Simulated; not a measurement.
# Be2Cd2S: a trial structure relaxed, part 2 of 3

Aim: relax a trial structure of Be2Cd2S and see where it ends.

DFT PBE, scalar-relativistic, plane waves, PAW. The steps go on from the part before.

### Step 4. Final relaxation

The end of the coarse run is made exact in the group found at a tolerance of 0.06 Å and reduced to its primitive cell.

File input.yaml:

```yaml
crystal:
  lattice:
    - [3.7496254855, 0.0, 0.0]
    - [-1.8748127428, 3.2472709251, 0.0]
    - [0.0, 0.0, 9.2660535542]
  atoms:
    - { symbol: Be, position: [0.0, 0.0, 0.2008552085] }
    - { symbol: Be, position: [0.0, 0.0, 0.7991447915] }
    - { symbol: Cd, position: [0.6666666667, 0.3333333333, 0.3387839308] }
    - { symbol: Cd, position: [0.6666666667, 0.3333333333, 0.6612160692] }
    - { symbol: S, position: [0.0, 0.0, 0.0] }
basis:
  ecutwfc: 420
kpoints:
  mp_grid: { grid: [12, 12, 4] }
hamiltonian:
  xc: pbe
scf:
  occupations: { method: gaussian, width: 0.1 }
output:
  forces: true
  stress: true
  eigenvalues: true
relax:
  adjacent_minimum: "off"
  f_tol: 0.01
  max_steps: 80
  cell: { stress_tol: 0.05 }
```

Command:

```console
> dft run input.yaml --threads 1 --pin off --max-ram 2560MiB --backend cpu --events-out ev --progress --plain --runs-dir out
```

What it wrote:

```text
Warning: RAYON_NUM_THREADS=1 ignored (pool sized by the plan → 1); use --threads N
Engine: dft, x86_64-unknown-linux-gnu
Pseudopotentials: kind: paw
Pseudopotential: Be, paw, valence charge 2, recommended cutoff 420 eV (normal), Be.paw
Pseudopotential: Cd, paw, valence charge 20, recommended cutoff 420 eV (normal), Cd.paw
Pseudopotential: S, paw, valence charge 6, recommended cutoff 420 eV (normal), S.paw
Functional definition: PBE
  parameter kappa = 0.804
  parameter beta = 0.06672455060314922
  exchange = pbe_x(kappa = kappa, mu = beta*pi^2/3)
  correlation = pbe_c(beta = beta)
Crystal: 5 atoms, lattice volume = 112.824 Å³
Basis set: ecut = 420 eV, 2227 PW (Γ), exchange–correlation on 54×54×128 points (8 copies of the dense FFT grid, shifted against one another)
Bands: 30, of which v1, the nominal top of the filled ones, is band 25 counted from 1 (24 counted from 0)
Symmetry: 12 space group operations
Space group: P-6m2 (ITA 187), of the structure as read, at distance tolerance 4.8e-5 Å
k-points: 57 of 576 (time reversal used)
Non-local potential: Be, projectors of the file, l = 0: 2, l = 1: 2, l = 2: 1
Non-local potential: Cd, projectors of the file, l = 0: 3, l = 1: 2, l = 2: 2, l = 3: 1
Non-local potential: S, projectors of the file, l = 0: 2, l = 1: 2, l = 2: 2
PAW form: soft (Blöchl's): semilocal exchange-correlation on the pseudo side does not see the compensation charge
PAW one-centre angular grid: Be, 110 points (default); XC on 64 Gauss nodes
PAW one-centre angular grid: Cd, 590 points (default); XC on 64 Gauss nodes
PAW one-centre angular grid: S, 110 points (default); XC on 64 Gauss nodes
Initial density: superposition of atomic densities (neutral atoms: chi_scale 0, normalization atom), corrected by the library's trained network
Initial wavefunctions: pseudopotential atomic-orbital guess
Functional: x = pbe(κ = 0.804, μ = 0.2195149727645171), c = pbe(β = 0.06672455060314922)
SCF iter   1: F=—  HF=-17594.479702 eV  |F-HF|=—  |Δ(HF+E_count)|=         —  Δρ=2.26e-3  dr2=1.30e-2  ethr=1.77e-3  ⟨swp⟩=6.8  Hψ=7877  notcnv=0
preconditioner: auto → Kerker (q_TF=auto, 2.382 Å⁻¹)  [metal: Δε(μ)=0.019 eV  Ē_g=9.581 eV  σ=0.100 eV  W_gap=0.11  n_scr=36 (ndim 8)  ℏωp=20.4 eV  f_vac=0.007  D(μ)=1.93/eV (n_scr^D=4)]
SCF iter   2: F=—  HF=-17594.478593 eV  |F-HF|=—  |Δ(HF+E_count)|=   1.11e-3  Δρ=1.56e-3  dr2=8.15e-3  ethr=2.60e-5  ⟨swp⟩=2.0  Hψ=2332  notcnv=0
SCF iter   3: F=—  HF=-17594.478203 eV  |F-HF|=—  |Δ(HF+E_count)|=   3.90e-4  Δρ=9.59e-4  dr2=1.46e-3  ethr=1.63e-5  ⟨swp⟩=2.0  Hψ=2658  notcnv=0  defer=3
SCF iter   4: F=—  HF=-17594.477991 eV  |F-HF|=—  |Δ(HF+E_count)|=   2.12e-4  Δρ=4.24e-4  dr2=3.36e-4  ethr=2.91e-6  ⟨swp⟩=2.0  Hψ=2504  notcnv=0  defer=2
SCF iter   5: F=—  HF=-17594.478059 eV  |F-HF|=—  |Δ(HF+E_count)|=   6.79e-5  Δρ=1.66e-4  dr2=6.35e-5  ethr=6.71e-7  ⟨swp⟩=2.0  Hψ=2651  notcnv=0  defer=2
SCF iter   6: F=—  HF=-17594.478205 eV  |F-HF|=—  |Δ(HF+E_count)|=   1.46e-4  Δρ=5.55e-5  dr2=1.23e-5  ethr=1.27e-7  ⟨swp⟩=2.0  Hψ=2658  notcnv=0  defer=2
SCF iter   7: F=—  HF=-17594.478207 eV  |F-HF|=—  |Δ(HF+E_count)|=   1.58e-6  Δρ=1.61e-5  dr2=1.61e-6  ethr=2.45e-8  ⟨swp⟩=2.0  Hψ=2096  notcnv=0  defer=2
SCF iter   8: F=—  HF=-17594.478207 eV  |F-HF|=—  |Δ(HF+E_count)|=   1.46e-7  Δρ=8.19e-6  dr2=4.16e-7  ethr=3.23e-9  ⟨swp⟩=2.0  Hψ=2658  notcnv=0  defer=2
SCF iter   9: F=-17594.478207 eV  HF=-17594.478207 eV  |F-HF|=6.22e-8  |Δ(HF+E_count)|=   4.59e-8  Δρ=4.29e-6  dr2=9.36e-8  ethr=2.00e-10  ⟨swp⟩=5.4  Hψ=5956  notcnv=0
SCF 1 converged in 9 iterations: F = -17594.478207 eV  dr2 = 9.36e-8
relax step   1: F+E_penalty+E_count = -17594.47820653 eV  Δ(F+E_penalty+E_count) = +0.000e0 eV  max|allowed force component| = 1.050e-1 eV/Å  Δτ_max = 0.0000 Å  P = +0.373 GPa  Ω = 112.824 Å³  (9 SCF iters, dr2 threshold 1.00e-7 eV, accepted)
Crystal: 5 atoms, lattice volume = 113.781 Å³
Basis set: ecut = 420 eV, 2251 PW (Γ), exchange–correlation on 54×54×128 points (8 copies of the dense FFT grid, shifted against one another)
Initial density: handed on by an earlier stage of this run
Initial wavefunctions: those handed on with the density
iter 1 solved again at ethr=1.05e-5 eV; its pass at ethr=3.10e-3 eV (dr2=5.25e-3 eV) is discarded
SCF iter   1: F=—  HF=-17594.489552 eV  |F-HF|=—  |Δ(HF+E_count)|=         —  Δρ=1.45e-3  dr2=5.05e-3  ethr=1.05e-5  ⟨swp⟩=1.6  Hψ=8369  notcnv=0
preconditioner: auto → Kerker (q_TF=auto, 2.379 Å⁻¹)  [metal: Δε(μ)=0.023 eV  Ē_g=9.543 eV  σ=0.100 eV  W_gap=0.13  n_scr=36 (ndim 8)  ℏωp=20.3 eV  f_vac=0.006  D(μ)=2.01/eV (n_scr^D=4)]
SCF iter   2: F=—  HF=-17594.488722 eV  |F-HF|=—  |Δ(HF+E_count)|=   8.30e-4  Δρ=7.32e-4  dr2=1.46e-3  ethr=1.01e-5  ⟨swp⟩=1.4  Hψ=1732  notcnv=0
SCF iter   3: F=—  HF=-17594.488470 eV  |F-HF|=—  |Δ(HF+E_count)|=   2.51e-4  Δρ=2.27e-4  dr2=1.45e-4  ethr=2.91e-6  ⟨swp⟩=2.0  Hψ=1941  notcnv=0
SCF iter   4: F=—  HF=-17594.488541 eV  |F-HF|=—  |Δ(HF+E_count)|=   7.02e-5  Δρ=9.25e-5  dr2=1.56e-5  ethr=2.90e-7  ⟨swp⟩=3.0  Hψ=2729  notcnv=0
SCF iter   5: F=—  HF=-17594.488543 eV  |F-HF|=—  |Δ(HF+E_count)|=   2.00e-6  Δρ=3.91e-5  dr2=3.63e-6  ethr=3.12e-8  ⟨swp⟩=2.0  Hψ=2578  notcnv=0
SCF iter   6: F=—  HF=-17594.488544 eV  |F-HF|=—  |Δ(HF+E_count)|=   9.37e-7  Δρ=1.27e-5  dr2=5.39e-7  ethr=7.25e-9  ⟨swp⟩=2.1  Hψ=2120  notcnv=0
SCF iter   7: F=-17594.488544 eV  HF=-17594.488544 eV  |F-HF|=5.40e-8  |Δ(HF+E_count)|=   1.07e-7  Δρ=4.34e-6  dr2=1.09e-7  ethr=1.00e-9  ⟨swp⟩=4.8  Hψ=5656  notcnv=0
SCF 2 converged in 7 iterations: F = -17594.488544 eV  dr2 = 1.09e-7
relax step   2: F+E_penalty+E_count = -17594.48854369 eV  Δ(F+E_penalty+E_count) = -1.034e-2 eV  max|allowed force component| = 8.981e-2 eV/Å  Δτ_max = 0.0222 Å  P = -0.052 GPa  Ω = 113.781 Å³  energy of the carried Pulay correction = -1.796e-4 eV  (7 SCF iters, dr2 threshold 5.00e-7 eV, accepted)
Crystal: 5 atoms, lattice volume = 113.463 Å³
Basis set: ecut = 420 eV, 2217 PW (Γ), exchange–correlation on 54×54×128 points (8 copies of the dense FFT grid, shifted against one another)
iter 1 solved again at ethr=3.38e-4 eV; its pass at ethr=3.10e-3 eV (dr2=1.69e-1 eV) is discarded
SCF iter   1: F=—  HF=-17594.558356 eV  |F-HF|=—  |Δ(HF+E_count)|=         —  Δρ=6.69e-3  dr2=1.68e-1  ethr=3.38e-4  ⟨swp⟩=1.0  Hψ=9403  notcnv=0
preconditioner: auto → Kerker (q_TF=auto, 2.380 Å⁻¹)  [metal: Δε(μ)=0.007 eV  Ē_g=9.599 eV  σ=0.100 eV  W_gap=0.04  n_scr=36 (ndim 8)  ℏωp=20.3 eV  f_vac=0.000  D(μ)=2.95/eV (n_scr^D=24)]
SCF iter   2: F=—  HF=-17594.538106 eV  |F-HF|=—  |Δ(HF+E_count)|=   2.02e-2  Δρ=3.54e-3  dr2=6.44e-2  ethr=3.35e-4  ⟨swp⟩=1.0  Hψ=1710  notcnv=0
SCF iter   3: F=—  HF=-17594.530138 eV  |F-HF|=—  |Δ(HF+E_count)|=   7.97e-3  Δρ=9.76e-4  dr2=7.92e-3  ethr=1.29e-4  ⟨swp⟩=1.8  Hψ=1916  notcnv=0
SCF iter   4: F=—  HF=-17594.529664 eV  |F-HF|=—  |Δ(HF+E_count)|=   4.75e-4  Δρ=5.64e-4  dr2=2.00e-3  ethr=1.58e-5  ⟨swp⟩=1.5  Hψ=1799  notcnv=0
SCF iter   5: F=—  HF=-17594.529488 eV  |F-HF|=—  |Δ(HF+E_count)|=   1.76e-4  Δρ=3.07e-4  dr2=5.11e-4  ethr=4.01e-6  ⟨swp⟩=2.4  Hψ=2568  notcnv=0
SCF iter   6: F=—  HF=-17594.529427 eV  |F-HF|=—  |Δ(HF+E_count)|=   6.10e-5  Δρ=1.32e-4  dr2=4.81e-5  ethr=1.02e-6  ⟨swp⟩=1.9  Hψ=1862  notcnv=0
SCF iter   7: F=—  HF=-17594.529403 eV  |F-HF|=—  |Δ(HF+E_count)|=   2.41e-5  Δρ=4.51e-5  dr2=9.20e-6  ethr=9.62e-8  ⟨swp⟩=2.0  Hψ=2721  notcnv=0
SCF iter   8: F=—  HF=-17594.529403 eV  |F-HF|=—  |Δ(HF+E_count)|=   2.39e-8  Δρ=1.71e-5  dr2=8.30e-7  ethr=1.84e-8  ⟨swp⟩=2.1  Hψ=2528  notcnv=0
SCF iter   9: F=-17594.529403 eV  HF=-17594.529403 eV  |F-HF|=6.20e-9  |Δ(HF+E_count)|=   2.22e-7  Δρ=4.81e-6  dr2=5.82e-8  ethr=1.00e-9  ⟨swp⟩=5.7  Hψ=6936  notcnv=0
SCF 3 converged in 9 iterations: F = -17594.529403 eV  dr2 = 5.82e-8
relax step   3: F+E_penalty+E_count = -17594.52940289 eV  Δ(F+E_penalty+E_count) = -4.086e-2 eV  max|allowed force component| = 1.506e-1 eV/Å  Δτ_max = 0.0946 Å  P = -1.301 GPa  Ω = 113.463 Å³  energy of the carried Pulay correction = -1.201e-4 eV  (9 SCF iters, dr2 threshold 5.00e-7 eV, accepted)
[... from here on, the SCF cycles and remarks between the steps are left out ...]
relax step   4: F+E_penalty+E_count = -17594.55169030 eV  Δ(F+E_penalty+E_count) = -2.229e-2 eV  max|allowed force component| = 6.004e-1 eV/Å  Δτ_max = 0.1155 Å  P = -0.355 GPa  Ω = 105.893 Å³  energy of the carried Pulay correction = +1.348e-3 eV  (8 SCF iters, dr2 threshold 5.00e-7 eV, accepted)
relax step   5: F+E_penalty+E_count = -17594.58866094 eV  Δ(F+E_penalty+E_count) = -3.697e-2 eV  max|allowed force component| = 1.926e-1 eV/Å  Δτ_max = 0.0561 Å  P = -0.396 GPa  Ω = 105.851 Å³  energy of the carried Pulay correction = +1.356e-3 eV  (8 SCF iters, dr2 threshold 5.00e-7 eV, accepted)
relax step   6: F+E_penalty+E_count = -17594.66217855 eV  Δ(F+E_penalty+E_count) = -7.352e-2 eV  max|allowed force component| = 4.961e-1 eV/Å  Δτ_max = 0.0667 Å  P = -0.265 GPa  Ω = 98.828 Å³  energy of the carried Pulay correction = +2.813e-3 eV  (8 SCF iters, dr2 threshold 5.00e-7 eV, accepted)
relax step   7: F+E_penalty+E_count = -17594.68295792 eV  Δ(F+E_penalty+E_count) = -2.078e-2 eV  max|allowed force component| = 1.849e-1 eV/Å  Δτ_max = 0.0271 Å  P = +1.401 GPa  Ω = 91.270 Å³  energy of the carried Pulay correction = +4.493e-3 eV  (9 SCF iters, dr2 threshold 5.00e-7 eV, accepted)
relax step   8: F+E_penalty+E_count = -17594.69846747 eV  Δ(F+E_penalty+E_count) = -1.551e-2 eV  max|allowed force component| = 2.626e-2 eV/Å  Δτ_max = 0.0227 Å  P = -0.021 GPa  Ω = 94.138 Å³  energy of the carried Pulay correction = +3.841e-3 eV  (7 SCF iters, dr2 threshold 5.00e-7 eV, accepted)
relax step   9: F+E_penalty+E_count = -17594.69857344 eV  Δ(F+E_penalty+E_count) = -1.060e-4 eV  max|allowed force component| = 4.333e-3 eV/Å  Δτ_max = 0.0023 Å  P = +0.003 GPa  Ω = 94.135 Å³  energy of the carried Pulay correction = +3.842e-3 eV  (6 SCF iters, dr2 threshold 4.31e-8 eV, accepted)
relax step  10: F+E_penalty+E_count = -17594.69741072 eV  Δ(F+E_penalty+E_count) = +1.163e-3 eV  max|allowed force component| = 4.317e-3 eV/Å  Δτ_max = 0.0000 Å  P = +0.007 GPa  Ω = 94.135 Å³  stress off target by 6.68e-2 GPa  SCF on the basis re-selected at this cell (its energy is not comparable with the rows above)  (7 SCF iters)
relax step  11: F+E_penalty+E_count = -17594.69744023 eV  Δ(F+E_penalty+E_count) = -2.951e-5 eV  max|allowed force component| = 1.925e-3 eV/Å  Δτ_max = 0.0002 Å  P = -0.009 GPa  Ω = 94.067 Å³  energy of the carried Pulay correction = +1.448e-5 eV  (6 SCF iters, dr2 threshold 1.12e-8 eV, accepted)
iter 1 solved again at ethr=3.43e-7 eV; its pass at ethr=3.10e-3 eV (dr2=1.71e-4 eV) is discarded
SCF iter   1: F=—  HF=-17594.697430 eV  |F-HF|=—  |Δ(HF+E_count)|=         —  Δρ=3.59e-6  dr2=8.52e-9  ethr=3.43e-7  ⟨swp⟩=3.1  Hψ=11618  notcnv=0
eigensolver tolerance schedule: the retry pair's looser diagonalisation over-reported the residual by 20098.61 of it (diagonalisation noise at an unbounded share of the residual, at the tolerance the schedule requests for it); recorded, not acted on — ethr = c·dr2/N_el stays at c = 1.0e-1
preconditioner: auto → Kerker (q_TF=auto, 2.456 Å⁻¹)  [metal: Δε(μ)=0.023 eV  Ē_g=10.046 eV  σ=0.100 eV  W_gap=0.13  n_scr=26 (ndim 8)  ℏωp=22.3 eV  f_vac=0.000  D(μ)=2.02/eV (n_scr^D=6)]
SCF iter   2: F=—  HF=-17594.697424 eV  |F-HF|=—  |Δ(HF+E_count)|=   5.66e-6  Δρ=1.69e-6  dr2=1.15e-9  ethr=1.70e-11  ⟨swp⟩=3.0  Hψ=3968  notcnv=0
SCF iter   3: F=—  HF=-17594.697424 eV  |F-HF|=—  |Δ(HF+E_count)|=  5.31e-10  Δρ=9.70e-7  dr2=4.44e-10  ethr=2.30e-12  ⟨swp⟩=1.0  Hψ=1710  notcnv=0
SCF iter   4: F=-17594.697424 eV  HF=-17594.697424 eV  |F-HF|=0.00e0  |Δ(HF+E_count)|=  2.91e-10  Δρ=1.24e-7  dr2=1.69e-11  ethr=1.00e-12  ⟨swp⟩=3.3  Hψ=6492  notcnv=0
SCF 12 converged in 4 iterations: F = -17594.697424 eV  dr2 = 1.69e-11
relax step  12: F+E_penalty+E_count = -17594.69742442 eV  Δ(F+E_penalty+E_count) = +1.580e-5 eV  max|allowed force component| = 1.952e-3 eV/Å  Δτ_max = 0.0000 Å  P = -0.009 GPa  Ω = 94.067 Å³  stress off target by 2.49e-2 GPa  SCF on the basis re-selected at this cell (its energy is not comparable with the rows above)  (4 SCF iters)
basis re-selected at this cell: Δ(F+E_penalty+E_count) = +1.580e-5 eV, ΔP = +0.000 GPa vs the last step (what re-selecting the basis moved, of the pressure what is left beyond the Pulay correction that the steps carried, after the strain that the cell walked since its last selection, with what the two solves' SCF thresholds leave and, on support functions, any second-order correction that the steps lacked; it is no measure of the basis error at this ecutwfc). This SCF's stress stands 2.49e-2 GPa from its target on what of the cell is left free (relax.cell.stress_tol is 5.00e-2 GPa) and its largest allowed force component is 1.95e-3 eV/Å (relax.f_tol is 1.00e-2 eV/Å): within both
SCF converged after 4 iterations
Free energy (F): -17594.697424 eV
Harris-Foulkes:  -17594.697424 eV  (|F-HF|=0.00e0)
Internal energy: -17594.687300 eV  (E = F + TS)
E sigma→0 (E₀):  -17594.692362 eV
Entropy (-TS):   -0.010125 eV (-2.025 meV/atom)
Fermi energy:    8.559345 eV
--- Per-component energies (eV) ---
  E_band       = -986.621347
  E_kinetic    = 1151.228521
  E_local      = -9987.755308  (includes V_loc(G=0)·N_el)
  E_nonlocal   = 100.860829
  E_hartree    = 4700.124167
  E_xc         = -487.545224
  E_vxc        = -568.984894  (∫ρ·V_xc dr)
  E_paw        = -8882.156206  (= ΣΔE_a)
  E_vpaw       = -1082.219063  (= ΣTr[D̂ρ^β])
  E_aug_tail   = 0.000029  (compensation charges beyond the density's cutoff)
  E_ewald      = -4189.444107
  E_smearing   = -0.010125  (= −TS)
  E_closure    = 0.000000  (closes the sum)
  Σ components = -17594.697424   (vs F -17594.697424, Δ=0.00e0)
--- Forces (eV/Å), atoms counted from 1 ---
  atom   1  Be     0.00000000    -0.00000000    -0.00195236
  atom   2  Be     0.00000000    -0.00000000     0.00195236
  atom   3  Cd    -0.00000000    -0.00000000    -0.00029962
  atom   4  Cd    -0.00000000    -0.00000000     0.00029962
  atom   5  S      0.00000000    -0.00000000    -0.00000000
  max |Σ_I F_I| component: 4.16e-17 eV/Å
--- Stress (GPa, compression-positive) ---
       -0.001005       0.000000       0.000000
        0.000000      -0.001005      -0.000000
        0.000000      -0.000000      -0.024882
  P = ⅓ Tr σ = -0.0090 GPa (-0.090 kbar)
--- Band table (eV; the first three rows and the last of 57) ---
  k-point 0: bands = ["-94.2467", "-94.2450", "-55.3094", "-55.2826", "-55.2794", "-55.2794", "-55.2774", "-55.2774", "-5.0205", "-0.7293", "-0.3243", "-0.2644", "-0.2644", "-0.2124", "-0.2124", "-0.0461", "-0.0461", "0.2091", "0.2091", "0.9512", "1.2339", "3.5728", "5.5825", "9.0497", "9.0497", "11.0160", "12.7553", "14.9397", "14.9397", "15.7863"]
  k-point 1: bands = ["-94.2467", "-94.2450", "-55.3094", "-55.2826", "-55.2794", "-55.2794", "-55.2774", "-55.2774", "-5.0203", "-0.7340", "-0.3236", "-0.2644", "-0.2644", "-0.2124", "-0.2124", "-0.0461", "-0.0461", "0.2091", "0.2091", "0.7479", "1.6334", "3.1463", "5.9899", "9.0499", "9.0499", "10.3068", "13.6458", "14.9243", "14.9243", "15.8178"]
  k-point 2: bands = ["-94.2467", "-94.2450", "-55.3094", "-55.2826", "-55.2794", "-55.2794", "-55.2774", "-55.2774", "-5.0201", "-0.7387", "-0.3228", "-0.2644", "-0.2644", "-0.2124", "-0.2124", "-0.0461", "-0.0461", "0.2091", "0.2091", "0.6487", "2.1384", "2.5694", "6.3767", "9.0501", "9.0501", "9.7667", "14.5126", "14.9093", "14.9093", "16.0445"]
  k-point 56: bands = ["-94.2457", "-94.2440", "-55.3075", "-55.2907", "-55.2906", "-55.2885", "-55.2884", "-55.2809", "-3.5124", "-0.4845", "-0.4399", "-0.4214", "-0.2732", "-0.1644", "-0.1209", "-0.0932", "0.0026", "0.0447", "0.3254", "3.9647", "5.0699", "5.2006", "7.0461", "7.9606", "8.0510", "8.5362", "8.5392", "9.6241", "9.6332", "11.5170"]
--- Relaxed structure (10 steps of the walk, 10 accepted, 2 SCFs on fresh bases) ---
  F+E_penalty+E_count = -17594.69742442 eV   max|allowed force component| = 1.952e-3 eV/Å   (the final SCF, on the basis selected at the relaxed cell)
  cell:  # Å, volume = 94.0672 Å³
    - [3.254592525623163, 2.5056315379187894e-11, 0.0]
    - [-1.627296262833281, 2.8185598061440875, 0.0]
    - [0.0, 0.0, 10.254498418437821]
  atoms:
    - { symbol: Be, position: [-2.072416312732715e-17, 3.6360832004996307e-34, 0.18425121699863464] }
    - { symbol: Be, position: [-2.0724163127327152e-17, -2.6902299452734414e-34, 0.8157487830013654] }
    - { symbol: Cd, position: [0.6666666666666667, 0.33333333333333337, 0.3593971385199657] }
    - { symbol: Cd, position: [0.6666666666666667, 0.33333333333333337, 0.6406028614800342] }
    - { symbol: S, position: [-2.0724163127327146e-17, -1.1071183487458874e-34, -1.6849148553339214e-19] }
```

Run time: 2.1 min. Hardware: 1 thread of Intel Xeon 6975P-C (Granite Rapids), shared host; peak memory 0.56 GiB.

Relaxation path:

| step | energy from step 1 (eV/cell) | largest force component (eV/Å) | pressure (GPa) | volume (Å³) |
| --- | --- | --- | --- | --- |
| 1 | 0.0000 | 0.1050 | 0.37 | 112.82 |
| 2 | -0.0103 | 0.0898 | -0.05 | 113.78 |
| 3 | -0.0512 | 0.1506 | -1.30 | 113.46 |
| 4 | -0.0735 | 0.6004 | -0.35 | 105.89 |
| 5 | -0.1105 | 0.1926 | -0.40 | 105.85 |
| 6 | -0.1840 | 0.4961 | -0.26 | 98.83 |
| 7 | -0.2048 | 0.1849 | 1.40 | 91.27 |
| 8 | -0.2203 | 0.0263 | -0.02 | 94.14 |
| 9 | -0.2204 | 0.0043 | 0.00 | 94.14 |
| 10 | -0.2192 | 0.0043 | 0.01 | 94.14 |
| 11 | -0.2192 | 0.0019 | -0.01 | 94.07 |
| 12 | -0.2192 | 0.0020 | -0.01 | 94.07 |

Step 1 is the start. Steps 10, 12 each repeat the geometry before them on a plane-wave basis chosen anew, so the energy can jump there without any move.

|  | before | after | change |
| --- | --- | --- | --- |
| a (Å) | 3.750 | 3.255 | -13.2 % |
| b (Å) | 3.750 | 3.255 | -13.2 % |
| c (Å) | 9.266 | 10.254 | +10.7 % |
| volume (Å³/atom) | 22.56 | 18.81 | -16.6 % |
| shortest distance (Å) | 1.861 | 1.889 | +1.5 % |
| space group (0.01 Å) | P-6m2 | P-6m2 | same |

Forces and stress were held to the start's 12 operations: a distortion of lower symmetry was not tested.

### Step 5. A further run, with the input changed

Edit input.yaml of step 4 so:

```diff
@@ -19,6 +19,7 @@
   occupations: { method: gaussian, width: 0.1 }
+  max_iter: 50
 output:
   forces: true
+  eigenvalues: true
   stress: true
-  eigenvalues: true
 relax:
@@ -28 +29,4 @@
   cell: { stress_tol: 0.05 }
+magnetization:
+  spin_polarized: true
+  initial_magnetization: 15
```

Command:

```console
> dft run input.yaml --threads 1 --pin off --max-ram 2560MiB --backend cpu --events-out ev --progress --plain --runs-dir out
```

What it wrote (excerpt; [...] marks lines left out):

```text
Warning: RAYON_NUM_THREADS=1 ignored (pool sized by the plan → 1); use --threads N
[...]
Pseudopotentials: kind: paw
Pseudopotential: Be, paw, valence charge 2, recommended cutoff 420 eV (normal), Be.paw
Pseudopotential: Cd, paw, valence charge 20, recommended cutoff 420 eV (normal), Cd.paw
Pseudopotential: S, paw, valence charge 6, recommended cutoff 420 eV (normal), S.paw
Functional definition: PBE
[...]
Crystal: 5 atoms, lattice volume = 112.824 Å³
Basis set: ecut = 420 eV, 2227 PW (Γ), exchange–correlation on 54×54×128 points (8 copies of the dense FFT grid, shifted against one another)
[...]
WARN: the starting moments were not kept: the SCF closed with an absolute magnetisation of 1.7e-5 μB, where they sum to 15 μB in size (5 sites). That is at most 0.1 of that sum. Measured as dr2_m measures the in/out step, that magnetisation stands 1.3e-11 eV from none, at or under the [...]
  cell:  # Å, volume = 94.0669 Å³
    - [3.2545893162321096, 2.505628513210292e-11, 0.0]
    - [-1.6272946581377543, 2.8185570267299047, 0.0]
    - [0.0, 0.0, 10.25448227643106]
  atoms:
    - { symbol: Be, position: [-2.0724163127327146e-17, 1.1520211342620404e-33, 0.18425082841436224] }
    - { symbol: Be, position: [-2.0724163127327146e-17, 1.5078762487145783e-33, 0.8157491715856376] }
    - { symbol: Cd, position: [0.6666666666666666, 0.33333333333333337, 0.35939740347519256] }
    - { symbol: Cd, position: [0.6666666666666666, 0.33333333333333337, 0.6406025965248076] }
    - { symbol: S, position: [-2.0724163127327143e-17, 9.884858516276155e-34, 3.5570424723716125e-19] }
```

It took 5.9 min on 1 thread of Intel Xeon 6975P-C (Granite Rapids), shared host; peak memory 0.68 GiB.

### Step 6. A look at that input

The run converged and reported no error, with warnings (seeded moment not kept). Its log warns: «the starting moments were not kept: the SCF closed with an absolute magnetisation of 1.7e-5 μB, where they sum to 15 μB in size (5 sites) ...»

The suspect setting: magnetization.spin_polarized is true; magnetization.initial_magnetization is 15. What could go wrong: unrealistic starting moment. The run ends with a total moment of 0.00 μB. Here it did no harm, as the sound run's energy shows (within 1 meV an atom).

The way back: delete magnetization.spin_polarized and magnetization.initial_magnetization (the default then holds).

| run | ending | energy change | pressure (GPa) | gap (eV) | force (eV/Å) | cycles | time |
| --- | --- | --- | --- | --- | --- | --- | --- |
| step 4 | converged | 0 | 0.0 | 0.00 | 0.00 | - | 2.1 min |
| altered | converged | 0.0 meV/atom | 0.0 | 0.00 | 0.00 | - | 5.9 min |

With the changed spin polarisation the energy stays within 0.5 meV/atom: no moment survives, so both runs end on the same non-magnetic state.

(Continued in part 3 of 3.)
